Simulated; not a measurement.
Consider vertical energies of changing the electron count of CH3AlBrFSi, SMILES F[SiH]1[AlH][CH]1Br (Python API).

Script `ch3albrfsi_ip.py`:
```python
"""Removing and adding an electron on CH3AlBrFSi at fixed geometry."""

import dft as az

BASIS = "def2-SVPD"
FUNCTIONAL = "B3LYP"
VDW = "d3bj"


def total_energy(molecule, charge=0, unpaired=0):
    calc = molecule.calculation().basis(gaussian=BASIS).functional(FUNCTIONAL, dispersion=VDW)
    if charge:
        calc = calc.charge(charge)
    if unpaired:
        calc = calc.spin("collinear", total=unpaired)
    return calc.run().report["free_energy_ev"]


def main() -> None:
    mol = (
        az.Crystal.molecule()
        .atom("F", [-1.7039, -1.1938, 1.1154])
        .atom("Si", [-0.8286, 0.2318, 0.8376])
        .atom("Al", [1.3182, -0.4481, 0.0888])
        .atom("C", [-0.029, 0.4449, -0.8756])
        .atom("Br", [-0.9477, -0.7295, -2.188])
        .atom("H", [-0.6463, 1.2479, 1.9025])
        .atom("H", [2.8221, -1.112, 0.2544])
        .atom("H", [0.1074, 1.5017, -1.191])
    )

    # total-energy differences at one geometry
    parent = total_energy(mol, 0, 0)
    cation = total_energy(mol, 1, 1)
    print(f"E(N)   = {parent:.5f} eV")
    print(f"E(N-1) = {cation:.5f} eV  (1 unpaired)")
    print(f"vertical ionisation energy {cation - parent:.3f} eV")
    anion = total_energy(mol, -1, 1)
    print(f"E(N+1) = {anion:.5f} eV  (1 unpaired)")
    print(f"vertical electron affinity {parent - anion:.3f} eV" + ("" if anion < parent else " (unbound in this basis)"))
    print(f"fundamental gap IP - EA = {cation + anion - 2 * parent:.3f} eV")


if __name__ == "__main__":
    main()
```

What does it cost to change the electron count at this fixed geometry?

At this unrelaxed geometry removing an electron costs 7.34 eV and adding one releases 0.88 eV.

The output:

`python ch3albrfsi_ip.py` gives:
```text
E(N)   = -88308.80480 eV
E(N-1) = -88301.46358 eV  (1 unpaired)
vertical ionisation energy 7.341 eV
E(N+1) = -88309.68357 eV  (1 unpaired)
vertical electron affinity 0.879 eV
fundamental gap IP - EA = 6.462 eV
```

Caveats:
- Total energies depend on the basis set; only differences at equal settings carry meaning.
- The geometry is a force-field or estimated start, not a minimum of this method, and the basis set is short of its limit. All parts are taken at fixed geometry, without zero-point energy. At an unrelaxed start these energies can be a whole eV from those at the minimum, and a small affinity can change sign.
- b3lyp holds the VWN-RPA fit, as in Gaussian; the form of ORCA and Turbomole is b3lyp5.
- Finished in 100 s on 1 thread of Arm Neoverse N1 (shared host), peak memory 0.67 GiB.
